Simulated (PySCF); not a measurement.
# C3H8O2Si: core binding energies at several levels of theory

Aim: compute the core binding energies of C3H8O2Si (`C[SiH2]OC(C)=O`) at several levels, and see how far they spread and what each costs.

Computed with PySCF 2.14.0, with density-fitted response routines of our own, on a single molecule in the gas phase. Atoms are numbered from 0 throughout.

### Step 1. The molecule as given

14 atoms, charge 0, multiplicity 1; geometry from: GFN2-xTB. The atoms were then displaced at random by about 0.01 Å, so the start is not that level's minimum.

Bonds of the start (Å): C0–Si1 1.87, Si1–O2 1.66, O2–C3 1.35, C3–C4 1.47, C3–O5 1.22, C0–H6 1.10, C0–H7 1.09, C0–H8 1.11, Si1–H9 1.45, Si1–H10 1.47, C4–H11 1.08, C4–H12 1.09, C4–H13 1.07.

### Step 2. Relaxing the molecule at PBE0-D3(BJ)/def2-SVP

What the job is given:

```
{"job": {"xc": "PBE0", "basis": "def2-SVP", "d3": "d3bj", "grid": 1, "shake": 0.01, "kind": "geom"}, "charge": 0, "multiplicity": 1}
C     -2.007210     0.938780     0.668160
Si    -1.344770    -0.756510     0.251020
O      0.309700    -0.727070     0.208880
C      1.093480    -0.038080    -0.655320
C      2.534750    -0.235680    -0.441620
O      0.572050     0.645720    -1.517280
H     -1.773720     1.676250    -0.118940
H     -1.598240     1.348680     1.591210
H     -3.109810     0.946330     0.787280
H     -1.831980    -1.248520    -1.020490
H     -1.484920    -1.721280     1.346330
H      2.789680    -1.277930    -0.569240
H      2.760080     0.047480     0.583590
H      3.083760     0.386750    -1.121330
```

Run with:

```
> OMP_NUM_THREADS=1 python probes_run.py task.json out
```

This one command runs all jobs of the session in turn.

The program printed:

```text
step   0  E = -558.42448109  max force = 0.049045
step   1  E = -558.43132777  max force = 0.014305
step   2  E = -558.43101965  max force = 0.008346
step   3  E = -558.43192377  max force = 0.005285
step   4  E = -558.43199138  max force = 0.003521
step   5  E = -558.43205127  max force = 0.000642
step   6  E = -558.43205478  max force = 0.000273
optimisation converged
```

Run time: 43 s. Hardware: 1 thread of Arm Neoverse V1, shared host; peak memory 0.5 GiB.

Relaxation path: (the energy doesn't fall at every step)

| step | energy from step 0 (eV) | largest force component (eV/Å) |
| --- | --- | --- |
| 0 | 0.0000 | 2.5220 |
| 1 | -0.1863 | 0.7356 |
| 2 | -0.1779 | 0.4292 |
| 3 | -0.2025 | 0.2718 |
| 4 | -0.2044 | 0.1811 |
| 5 | -0.2060 | 0.0330 |
| 6 | -0.2061 | 0.0140 |

Close pairs (by a distance rule), those that changed most:

| bond | before (Å) | after (Å) | change (Å) |
| --- | --- | --- | --- |
| Si1–O2 | 1.655 | 1.724 | +0.069 |
| Si1–H9 | 1.448 | 1.489 | +0.041 |
| C3–C4 | 1.470 | 1.498 | +0.028 |
| Si1–H10 | 1.466 | 1.489 | +0.023 |
| C4–H13 | 1.073 | 1.095 | +0.023 |
| C4–H11 | 1.081 | 1.100 | +0.019 |
| O2–C3 | 1.355 | 1.337 | -0.018 |
| C4–H12 | 1.087 | 1.100 | +0.013 |

The final coordinates are the input of the step that follows.

| at the end point | value |
| --- | --- |
| point group (found at 0.08 Å tolerance) | C1 |
| rotational constants (GHz, main isotopes) | 5.908, 1.764, 1.560 |
| dipole moment (D) | 1.40 |

### Step 3. Core holes by ΔSCF: SCAN, X2C

What the job is given:

```
{"job": {"kind": "xps"}, "charge": 0, "multiplicity": 1}
C     -1.998954     0.893904     0.721877
Si    -1.308673    -0.782953     0.298894
O      0.415612    -0.772330     0.290918
C      1.038721    -0.024661    -0.626269
C      2.531393    -0.122972    -0.538434
O      0.432387     0.645652    -1.425743
H     -1.740484     1.616067    -0.065428
H     -1.595887     1.251791     1.681513
H     -3.095717     0.840576     0.809465
H     -1.792585    -1.299038    -1.011265
H     -1.602879    -1.778142     1.367122
H      2.839812    -1.170761    -0.667308
H      2.863259     0.188557     0.462803
H      2.994699     0.506723    -1.305686
```

Method: delta-SCF UKS SCAN, pcX-2 on the ionised atom, pcseg-1 elsewhere, spin-free X2C.

The program printed:

```text
ground state, core basis on atom 0 (C), 159 functions
  cycle   1  E = -559.49270240  |g| = 9.32e-01
  cycle   2  E = -559.04188608  |g| = 1.74e+00
  cycle   3  E = -559.63409801  |g| = 4.08e-01
  cycle   4  E = -559.66729286  |g| = 1.01e-01
  cycle   5  E = -559.66863836  |g| = 5.06e-02
  cycle   6  E = -559.66920662  |g| = 7.86e-03
  cycle   7  E = -559.66921972  |g| = 3.03e-03
  cycle   8  E = -559.66922369  |g| = 7.18e-04
  cycle   9  E = -559.66922424  |g| = 1.06e-04
  E(ground) = -559.71449968 Eh
hole in C 1s of atom 0
  cycle   1  E = -548.43392535  |g| = 1.50e+00
  cycle   2  E = -547.90730914  |g| = 1.71e+00
  cycle   3  E = -548.95957476  |g| = 3.13e-01
  cycle   4  E = -548.98744037  |g| = 1.69e-01
  cycle   5  E = -548.99694352  |g| = 6.37e-02
  cycle   6  E = -548.99794102  |g| = 3.57e-02
  cycle   7  E = -548.99840432  |g| = 1.14e-02
  cycle   8  E = -548.99845066  |g| = 4.45e-03
  cycle   9  E = -548.99846053  |g| = 8.78e-04
  cycle  10  E = -548.99846235  |g| = 4.13e-04
  E(ion) = -549.04273819 Eh   <S^2> = 0.7668   hole on atom = 1.000   binding energy = 290.393 eV
ground state, core basis on atom 1 (Si), 170 functions
  cycle   1  E = -559.76840456  |g| = 2.89e-01
  cycle   2  E = -559.76844956  |g| = 4.68e-02
  cycle   3  E = -559.76832838  |g| = 4.46e-02
  cycle   4  E = -559.76862248  |g| = 2.27e-02
  cycle   5  E = -559.76871674  |g| = 4.18e-03
  cycle   6  E = -559.76872151  |g| = 7.21e-04
  cycle   7  E = -559.76872163  |g| = 1.71e-04
  E(ground) = -559.77347958 Eh
hole in Si 1s of atom 1
  cycle   1  E = -490.82042880  |g| = 4.35e+00
  cycle   2  E = -490.28076703  |g| = 2.40e+00
  cycle   3  E = -490.70762337  |g| = 1.50e+00
  cycle   4  E = -491.69865987  |g| = 6.72e-01
  cycle   5  E = -491.79017518  |g| = 4.51e-01
  cycle   6  E = -491.87077002  |g| = 7.74e-02
  cycle   7  E = -491.87311876  |g| = 3.42e-02
  cycle   8  E = -491.87355972  |g| = 1.38e-02
  cycle   9  E = -491.87362894  |g| = 3.35e-03
  cycle  10  E = -491.87363493  |g| = 9.76e-04
  cycle  11  E = -491.87363493  |g| = 2.55e-04
  E(ion) = -491.88591469 Eh   <S^2> = 0.7522   hole on atom = 1.000   binding energy = 1847.315 eV
hole in Si 2p of atom 1
  cycle   1  E = -555.48028991  |g| = 1.23e+00
  cycle   2  E = -555.09046785  |g| = 1.31e+00
  cycle   3  E = -555.65583591  |g| = 5.50e-01
  cycle   4  E = -555.77360793  |g| = 2.62e-01
  cycle   5  E = -555.79155946  |g| = 1.45e-01
  cycle   6  E = -555.80002985  |g| = 2.97e-02
  cycle   7  E = -555.80038617  |g| = 1.16e-02
  cycle   8  E = -555.80043478  |g| = 3.81e-03
  cycle   9  E = -555.80044091  |g| = 5.77e-04
  cycle  10  E = -555.80044148  |g| = 1.96e-04
  E(ion) = -555.81608058 Eh   <S^2> = 0.7517   hole on atom = 1.003   binding energy = 107.686 eV
  2p3/2 = 107.424 eV   2p1/2 = 108.050 eV
ground state, core basis on atom 2 (O), 159 functions
  cycle   1  E = -559.69997669  |g| = 1.06e-01
  cycle   2  E = -559.69783447  |g| = 1.22e-01
  cycle   3  E = -559.69959599  |g| = 7.37e-02
  cycle   4  E = -559.70048362  |g| = 2.49e-02
  cycle   5  E = -559.70060223  |g| = 3.81e-03
  cycle   6  E = -559.70060535  |g| = 3.71e-04
  E(ground) = -559.74426759 Eh
hole in O 1s of atom 2
  cycle   1  E = -539.06948115  |g| = 2.23e+00
  cycle   2  E = -538.02174332  |g| = 2.56e+00
  cycle   3  E = -539.53235576  |g| = 9.55e-01
  cycle   4  E = -539.70952809  |g| = 7.02e-01
  cycle   5  E = -539.89710312  |g| = 9.84e-02
  cycle   6  E = -539.90032985  |g| = 4.20e-02
  cycle   7  E = -539.90124003  |g| = 7.80e-03
  cycle   8  E = -539.90126692  |g| = 2.80e-03
  cycle   9  E = -539.90127045  |g| = 9.38e-04
  cycle  10  E = -539.90127061  |g| = 3.23e-04
  E(ion) = -539.94522337 Eh   <S^2> = 0.7628   hole on atom = 1.000   binding energy = 538.759 eV
ground state, core basis on atom 3 (C), 159 functions
  cycle   1  E = -559.67521118  |g| = 1.10e-01
  cycle   2  E = -559.66949485  |g| = 1.98e-01
  cycle   3  E = -559.67653289  |g| = 3.84e-02
  cycle   4  E = -559.67665749  |g| = 3.00e-02
  cycle   5  E = -559.67682809  |g| = 1.73e-03
  cycle   6  E = -559.67683051  |g| = 4.21e-04
  E(ground) = -559.72226861 Eh
hole in C 1s of atom 3
  cycle   1  E = -548.29946406  |g| = 1.51e+00
  cycle   2  E = -545.65100815  |g| = 2.60e+00
  cycle   3  E = -548.62209109  |g| = 6.31e-01
  cycle   4  E = -548.68317762  |g| = 6.08e-01
  cycle   5  E = -548.77523284  |g| = 4.18e-01
  cycle   6  E = -548.84315916  |g| = 9.43e-02
  cycle   7  E = -548.84655666  |g| = 3.18e-02
  cycle   8  E = -548.84694309  |g| = 1.07e-02
  cycle   9  E = -548.84700723  |g| = 2.88e-03
  cycle  10  E = -548.84701637  |g| = 1.69e-03
  cycle  11  E = -548.84702038  |g| = 8.55e-04
  cycle  12  E = -548.84702223  |g| = 4.45e-04
  E(ion) = -548.89130976 Eh   <S^2> = 0.7888   hole on atom = 1.000   binding energy = 294.725 eV
ground state, core basis on atom 4 (C), 159 functions
  cycle   1  E = -559.66870381  |g| = 6.12e-02
  cycle   2  E = -559.66844906  |g| = 4.52e-02
  cycle   3  E = -559.66849849  |g| = 4.24e-02
  cycle   4  E = -559.66880261  |g| = 1.44e-02
  cycle   5  E = -559.66884544  |g| = 2.06e-03
  cycle   6  E = -559.66884759  |g| = 3.05e-04
  E(ground) = -559.71444443 Eh
hole in C 1s of atom 4
  cycle   1  E = -548.41000759  |g| = 1.50e+00
  cycle   2  E = -547.71599841  |g| = 1.85e+00
  cycle   3  E = -548.83290217  |g| = 5.75e-01
  cycle   4  E = -548.85535345  |g| = 5.24e-01
  cycle   5  E = -548.95556162  |g| = 1.38e-01
  cycle   6  E = -548.96201191  |g| = 5.74e-02
  cycle   7  E = -548.96320543  |g| = 7.47e-03
  cycle   8  E = -548.96323228  |g| = 4.41e-03
  cycle   9  E = -548.96324506  |g| = 1.28e-03
  cycle  10  E = -548.96324594  |g| = 7.65e-04
  cycle  11  E = -548.96324620  |g| = 2.97e-04
  E(ion) = -549.00812657 Eh   <S^2> = 0.7678   hole on atom = 1.000   binding energy = 291.334 eV
ground state, core basis on atom 5 (O), 159 functions
  cycle   1  E = -559.69688881  |g| = 9.92e-02
  cycle   2  E = -559.69532680  |g| = 1.01e-01
  cycle   3  E = -559.69598577  |g| = 8.10e-02
  cycle   4  E = -559.69717491  |g| = 1.22e-02
  cycle   5  E = -559.69720302  |g| = 1.96e-03
  cycle   6  E = -559.69720432  |g| = 5.39e-04
  cycle   7  E = -559.69720386  |g| = 6.97e-05
  E(ground) = -559.74028504 Eh
hole in O 1s of atom 5
  cycle   1  E = -539.10634464  |g| = 2.22e+00
  cycle   2  E = -538.43985726  |g| = 2.33e+00
  cycle   3  E = -539.72183689  |g| = 7.45e-01
  cycle   4  E = -539.76970680  |g| = 6.51e-01
  cycle   5  E = -539.93309750  |g| = 8.11e-02
  cycle   6  E = -539.93536267  |g| = 3.94e-02
  cycle   7  E = -539.93618920  |g| = 5.76e-03
  cycle   8  E = -539.93620196  |g| = 3.10e-03
  cycle   9  E = -539.93620527  |g| = 9.23e-04
  cycle  10  E = -539.93620665  |g| = 2.51e-04
  E(ion) = -539.98061924 Eh   <S^2> = 0.7639   hole on atom = 1.000   binding energy = 537.688 eV
```

It took 46 s on 1 thread of Arm Neoverse V1, shared host; peak memory 0.59 GiB.

Binding energies by hole, beside the orbital energy of the ground state; the difference holds orbital relaxation and, for a density functional, its self-interaction error:

| hole | stands for | environment | ΔSCF (eV; 2p as the shell's mean) | −ε (eV) | ⟨S²⟩ |
| --- | --- | --- | --- | --- | --- |
| C1s on C0 | C0 | methyl carbon bonded to Si | 290.39 | 273.4 | 0.767 |
| Si1s on Si1 | Si1 | silicon bonded to C, O, 2 H | 1847.31 | 1794.0 | 0.752 |
| Si2p on Si1 | Si1 | silicon bonded to C, O, 2 H | 107.63 | 96.7 | 0.752 |
| O1s on O2 | O2 | oxygen bonded to C, Si | 538.76 | 517.4 | 0.763 |
| C1s on C3 | C3 | carbonyl carbon | 294.73 | 277.2 | 0.789 |
| C1s on C4 | C4 | methyl carbon α to a carbonyl | 291.33 | 274.0 | 0.768 |
| O1s on O5 | O5 | carbonyl oxygen | 537.69 | 516.3 | 0.764 |

With the spin-orbit splitting: Si1 2p3/2 107.42, 2p1/2 108.05 eV. The table gives each 2p level as the mean over the whole 2p shell (two parts 2p3/2, one part 2p1/2), which differs a little from the single hole in the log.

### Step 4. X-ray photoelectron lines: B3LYP, X2C

Same as in step 3 but for these lines:

```diff
@@ -1,2 +1,2 @@
-{"job": {"kind": "xps"}, "charge": 0, "multiplicity": 1}
+{"job": {"kind": "xps", "xc": "B3LYP"}, "charge": 0, "multiplicity": 1}
 C     -1.998954     0.893904     0.721877
```

Level: delta-SCF UKS B3LYP, pcX-2 on the ionised atom, pcseg-1 elsewhere, spin-free X2C.

The program printed:

```text
ground state, core basis on atom 0 (C), 159 functions
  cycle   1  E = -559.63285425  |g| = 9.75e-01
  cycle   2  E = -559.24092925  |g| = 1.73e+00
  cycle   3  E = -559.80136061  |g| = 3.06e-01
  cycle   4  E = -559.81900629  |g| = 8.82e-02
  cycle   5  E = -559.82016550  |g| = 3.44e-02
  cycle   6  E = -559.82042448  |g| = 4.48e-03
  cycle   7  E = -559.82042779  |g| = 1.31e-03
  cycle   8  E = -559.82042807  |g| = 3.46e-04
  E(ground) = -559.82033023 Eh
hole in C 1s of atom 0
  cycle   1  E = -548.58816925  |g| = 1.51e+00
  cycle   2  E = -548.17911356  |g| = 1.65e+00
  cycle   3  E = -549.12029775  |g| = 2.51e-01
  cycle   4  E = -549.14076784  |g| = 1.13e-01
  cycle   5  E = -549.14509722  |g| = 3.69e-02
  cycle   6  E = -549.14551266  |g| = 1.71e-02
  cycle   7  E = -549.14562305  |g| = 3.19e-03
  cycle   8  E = -549.14562808  |g| = 1.52e-03
  cycle   9  E = -549.14563018  |g| = 4.39e-04
  E(ion) = -549.14548782 Eh   <S^2> = 0.7594   hole on atom = 1.000   binding energy = 290.477 eV
ground state, core basis on atom 1 (Si), 170 functions
  cycle   1  E = -559.89268718  |g| = 1.67e-01
  cycle   2  E = -559.89282319  |g| = 4.09e-02
  cycle   3  E = -559.89289917  |g| = 2.38e-02
  cycle   4  E = -559.89296758  |g| = 1.19e-02
  cycle   5  E = -559.89299319  |g| = 1.81e-03
  cycle   6  E = -559.89299403  |g| = 4.50e-04
  E(ground) = -559.89348315 Eh
hole in Si 1s of atom 1
  cycle   1  E = -490.98157428  |g| = 4.39e+00
  cycle   2  E = -491.15494668  |g| = 2.09e+00
  cycle   3  E = -491.76323587  |g| = 7.55e-01
  cycle   4  E = -491.99831326  |g| = 3.62e-01
  cycle   5  E = -492.03401124  |g| = 2.19e-01
  cycle   6  E = -492.05217630  |g| = 3.89e-02
  cycle   7  E = -492.05271079  |g| = 1.52e-02
  cycle   8  E = -492.05279664  |g| = 4.42e-03
  cycle   9  E = -492.05280511  |g| = 5.73e-04
  cycle  10  E = -492.05280571  |g| = 1.40e-04
  E(ion) = -492.05324709 Eh   <S^2> = 0.7518   hole on atom = 1.000   binding energy = 1846.027 eV
hole in Si 2p of atom 1
  cycle   1  E = -555.61149306  |g| = 1.23e+00
  cycle   2  E = -555.55650626  |g| = 1.05e+00
  cycle   3  E = -555.90117924  |g| = 2.62e-01
  cycle   4  E = -555.92909604  |g| = 1.23e-01
  cycle   5  E = -555.93285107  |g| = 6.90e-02
  cycle   6  E = -555.93461217  |g| = 1.86e-02
  cycle   7  E = -555.93475119  |g| = 4.09e-03
  cycle   8  E = -555.93475784  |g| = 8.03e-04
  cycle   9  E = -555.93475837  |g| = 2.13e-04
  E(ion) = -555.93521950 Eh   <S^2> = 0.7520   hole on atom = 1.002   binding energy = 107.710 eV
  2p3/2 = 107.444 eV   2p1/2 = 108.067 eV
ground state, core basis on atom 2 (O), 159 functions
  cycle   1  E = -559.84990233  |g| = 7.11e-02
  cycle   2  E = -559.84949061  |g| = 5.98e-02
  cycle   3  E = -559.84977838  |g| = 4.58e-02
  cycle   4  E = -559.85013173  |g| = 9.39e-03
  cycle   5  E = -559.85014779  |g| = 2.24e-03
  cycle   6  E = -559.85014988  |g| = 1.42e-04
  E(ground) = -559.85074695 Eh
hole in O 1s of atom 2
  cycle   1  E = -539.23286155  |g| = 2.24e+00
  cycle   2  E = -538.46823864  |g| = 2.44e+00
  cycle   3  E = -539.83483048  |g| = 7.71e-01
  cycle   4  E = -539.92652334  |g| = 5.97e-01
  cycle   5  E = -540.05768919  |g| = 6.21e-02
  cycle   6  E = -540.05893319  |g| = 2.48e-02
  cycle   7  E = -540.05923975  |g| = 3.78e-03
  cycle   8  E = -540.05924550  |g| = 1.42e-03
  cycle   9  E = -540.05924686  |g| = 3.23e-04
  E(ion) = -540.06007880 Eh   <S^2> = 0.7573   hole on atom = 1.000   binding energy = 538.532 eV
ground state, core basis on atom 3 (C), 159 functions
  cycle   1  E = -559.82634868  |g| = 7.87e-02
  cycle   2  E = -559.82483872  |g| = 1.14e-01
  cycle   3  E = -559.82710047  |g| = 1.70e-02
  cycle   4  E = -559.82711222  |g| = 1.53e-02
  cycle   5  E = -559.82715506  |g| = 1.69e-03
  cycle   6  E = -559.82715635  |g| = 2.37e-04
  E(ground) = -559.82732100 Eh
hole in C 1s of atom 3
  cycle   1  E = -548.45119747  |g| = 1.51e+00
  cycle   2  E = -546.18068452  |g| = 2.45e+00
  cycle   3  E = -548.78374903  |g| = 6.10e-01
  cycle   4  E = -548.89924289  |g| = 4.79e-01
  cycle   5  E = -548.95643727  |g| = 2.94e-01
  cycle   6  E = -548.98759510  |g| = 7.74e-02
  cycle   7  E = -548.98998462  |g| = 1.66e-02
  cycle   8  E = -548.99009853  |g| = 6.22e-03
  cycle   9  E = -548.99012510  |g| = 2.08e-03
  cycle  10  E = -548.99013366  |g| = 1.29e-03
  cycle  11  E = -548.99014045  |g| = 5.36e-04
  cycle  12  E = -548.99014161  |g| = 2.77e-04
  E(ion) = -548.99033836 Eh   <S^2> = 0.7695   hole on atom = 1.000   binding energy = 294.889 eV
ground state, core basis on atom 4 (C), 159 functions
  cycle   1  E = -559.81998859  |g| = 4.30e-02
  cycle   2  E = -559.81997551  |g| = 1.74e-02
  cycle   3  E = -559.81998558  |g| = 1.63e-02
  cycle   4  E = -559.82003435  |g| = 5.05e-03
  cycle   5  E = -559.82003826  |g| = 6.60e-04
  cycle   6  E = -559.82003860  |g| = 2.14e-04
  E(ground) = -559.82005611 Eh
hole in C 1s of atom 4
  cycle   1  E = -548.56430790  |g| = 1.51e+00
  cycle   2  E = -548.06229431  |g| = 1.74e+00
  cycle   3  E = -549.03489628  |g| = 4.43e-01
  cycle   4  E = -549.05018963  |g| = 3.99e-01
  cycle   5  E = -549.10754935  |g| = 7.41e-02
  cycle   6  E = -549.10938217  |g| = 2.96e-02
  cycle   7  E = -549.10970096  |g| = 4.22e-03
  cycle   8  E = -549.10971134  |g| = 1.43e-03
  cycle   9  E = -549.10971216  |g| = 5.20e-04
  cycle  10  E = -549.10971202  |g| = 2.36e-04
  E(ion) = -549.10971880 Eh   <S^2> = 0.7595   hole on atom = 1.000   binding energy = 291.443 eV
ground state, core basis on atom 5 (O), 159 functions
  cycle   1  E = -559.84713577  |g| = 6.94e-02
  cycle   2  E = -559.84669869  |g| = 5.80e-02
  cycle   3  E = -559.84687860  |g| = 4.78e-02
  cycle   4  E = -559.84727319  |g| = 6.40e-03
  cycle   5  E = -559.84727968  |g| = 1.12e-03
  cycle   6  E = -559.84728014  |g| = 2.56e-04
  E(ground) = -559.84746734 Eh
hole in O 1s of atom 5
  cycle   1  E = -539.26861206  |g| = 2.23e+00
  cycle   2  E = -538.79216822  |g| = 2.25e+00
  cycle   3  E = -539.97022102  |g| = 5.83e-01
  cycle   4  E = -539.99072475  |g| = 5.19e-01
  cycle   5  E = -540.09195952  |g| = 5.29e-02
  cycle   6  E = -540.09287405  |g| = 2.03e-02
  cycle   7  E = -540.09308153  |g| = 1.92e-03
  cycle   8  E = -540.09308371  |g| = 6.85e-04
  cycle   9  E = -540.09308421  |g| = 3.57e-04
  E(ion) = -540.09331039 Eh   <S^2> = 0.7577   hole on atom = 1.000   binding energy = 537.538 eV
```

Wall time 57 s (1 thread of Arm Neoverse V1, shared host); peak memory 0.66 GiB.

Binding energies by hole, beside the orbital energy of the ground state; the difference holds orbital relaxation and, for a density functional, its self-interaction error:

| hole | stands for | environment | ΔSCF (eV; 2p as the shell's mean) | −ε (eV) | ⟨S²⟩ |
| --- | --- | --- | --- | --- | --- |
| C1s on C0 | C0 | methyl carbon bonded to Si | 290.48 | 276.7 | 0.759 |
| Si1s on Si1 | Si1 | silicon bonded to C, O, 2 H | 1846.03 | 1803.5 | 0.752 |
| Si2p on Si1 | Si1 | silicon bonded to C, O, 2 H | 107.65 | 99.4 | 0.752 |
| O1s on O2 | O2 | oxygen bonded to C, Si | 538.53 | 521.6 | 0.757 |
| C1s on C3 | C3 | carbonyl carbon | 294.89 | 280.6 | 0.770 |
| C1s on C4 | C4 | methyl carbon α to a carbonyl | 291.44 | 277.4 | 0.759 |
| O1s on O5 | O5 | carbonyl oxygen | 537.54 | 520.6 | 0.758 |

With the spin-orbit splitting: Si1 2p3/2 107.44, 2p1/2 108.07 eV. The table gives each 2p level as the mean over the whole 2p shell (two parts 2p3/2, one part 2p1/2), which differs a little from the single hole in the log.

(Continued in part 2 of 4.)
